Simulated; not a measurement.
# BeHg: one candidate of a structure search

Aim: relax a trial structure of BeHg and see where it ends.

Method: DFT PBE, scalar-relativistic, plane waves, PAW.

## Step 1: The system as given

Symmetry: R-3m, No. 166, trigonal system. Conventional cell: a = 3.171 Å, b = 3.171 Å, c = 12.610 Å, α = 90.00°, β = 90.00°, γ = 120.00°. Be (site symmetry -3m) is surrounded by 6 Hg at 2.79 Å and 6 Be at 3.17 Å. Hg (site symmetry -3m) has 6 Be at 2.79 Å and 6 Hg at 3.17 Å in its first shell of neighbours.

As a file:

```cif
data_structure
_symmetry_space_group_name_H-M 'R-3m:H'
_symmetry_Int_Tables_number 166
_cell_length_a 3.1712
_cell_length_b 3.1712
_cell_length_c 12.6097
_cell_angle_alpha 90.000
_cell_angle_beta 90.000
_cell_angle_gamma 120.000
_cell_volume 109.82
loop_
_atom_site_label
_atom_site_type_symbol
_atom_site_symmetry_multiplicity
_atom_site_Wyckoff_symbol
_atom_site_fract_x
_atom_site_fract_y
_atom_site_fract_z
_atom_site_occupancy
Be1 Be 3 a 0.00000 0.00000 0.00000 1
Hg1 Hg 3 b 0.33333 0.66667 0.16667 1
```

A structure generator made this guess: close-packed layers stacked AB|C (R-3m, No. 166). Lengths come from tabulated atomic sizes and are only a guess.

## Step 2: The guess as it stands, on a coarse mesh

Input file input.yaml:

```yaml
crystal:
  lattice:
    - [1.58558816, 0.91543975, 4.20323679]
    - [-1.58558816, 0.91543975, 4.20323679]
    - [0.0, -1.8308795, 4.20323679]
  atoms:
    - { symbol: Be, position: [0.0, 0.0, 0.0] }
    - { symbol: Hg, position: [0.5, 0.5, 0.5] }
basis:
  ecutwfc: 420
kpoints:
  mp_grid: { grid: [6, 6, 6] }
hamiltonian:
  xc: pbe
scf:
  occupations: { method: gaussian, width: 0.1 }
  lower_state_search: "off"
output:
  forces: true
  stress: true
  eigenvalues: true
```

Launch:

```sh
$ dft run input.yaml --threads 1 --pin off --max-ram 2560MiB --backend cpu --events-out ev --progress --plain --runs-dir out
```

The log of the run (excerpt; [...] marks lines left out):

```text
Warning: RAYON_NUM_THREADS=1 ignored (pool sized by the plan → 1); use --threads N
[...]
Pseudopotentials: kind: paw
Pseudopotential: Be, paw, valence charge 2, recommended cutoff 420 eV (normal), Be.paw
Pseudopotential: Hg, paw, valence charge 20, recommended cutoff 420 eV (normal), Hg.paw
Functional definition: PBE
[...]
Crystal: 2 atoms, lattice volume = 36.606 Å³
Basis set: ecut = 420 eV, 723 PW (Γ), FFT grids on a1−a3, a2−a3, a3, exchange–correlation on 48×48×64 points (8 copies of the dense FFT grid, shifted against one another)
Bands: 15, of which v1, the nominal top of the filled ones, is band 11 counted from 1 (10 counted from 0)
Symmetry: 12 space group operations
[...]
SCF converged after 6 iterations
Free energy (F): -13904.971792 eV
[...]
E sigma→0 (E₀):  -13904.969802 eV
Entropy (-TS):   -0.003979 eV (-1.990 meV/atom)
Fermi energy:    10.943396 eV
[...]
--- Forces (eV/Å), atoms counted from 1 ---
  atom   1  Be     0.00000000    -0.00000000     0.00000000
  atom   2  Hg    -0.00000000     0.00000000    -0.00000000
[...]
--- Stress (GPa, compression-positive) ---
       -5.911113       0.000000       0.000000
        0.000000      -5.911113       0.000000
        0.000000       0.000000     -10.422418
  P = ⅓ Tr σ = -7.4149 GPa (-74.149 kbar)
--- Band table (eV; the first three rows and the last of 32) ---
  k-point 0: bands = ["-104.0400", "-52.4638", "-52.4464", "-52.4464", "1.9446", "3.3617", "3.8811", "3.8811", "4.5233", "4.5233", "10.1160", "13.3760", "18.1900", "18.1900", "22.9436"]
[...]
```

It took 2.5 s on 1 thread of Intel Xeon at 2.50GHz (Skylake/Cascade Lake), shared host; peak memory 0.31 GiB.

From the probe: pressure -7.4 GPa, largest force 0.00 eV/Å, gap on this mesh none (metal). A guess like this is first relaxed loosely on the coarse mesh.

(Part 1 of 3 ends here.)
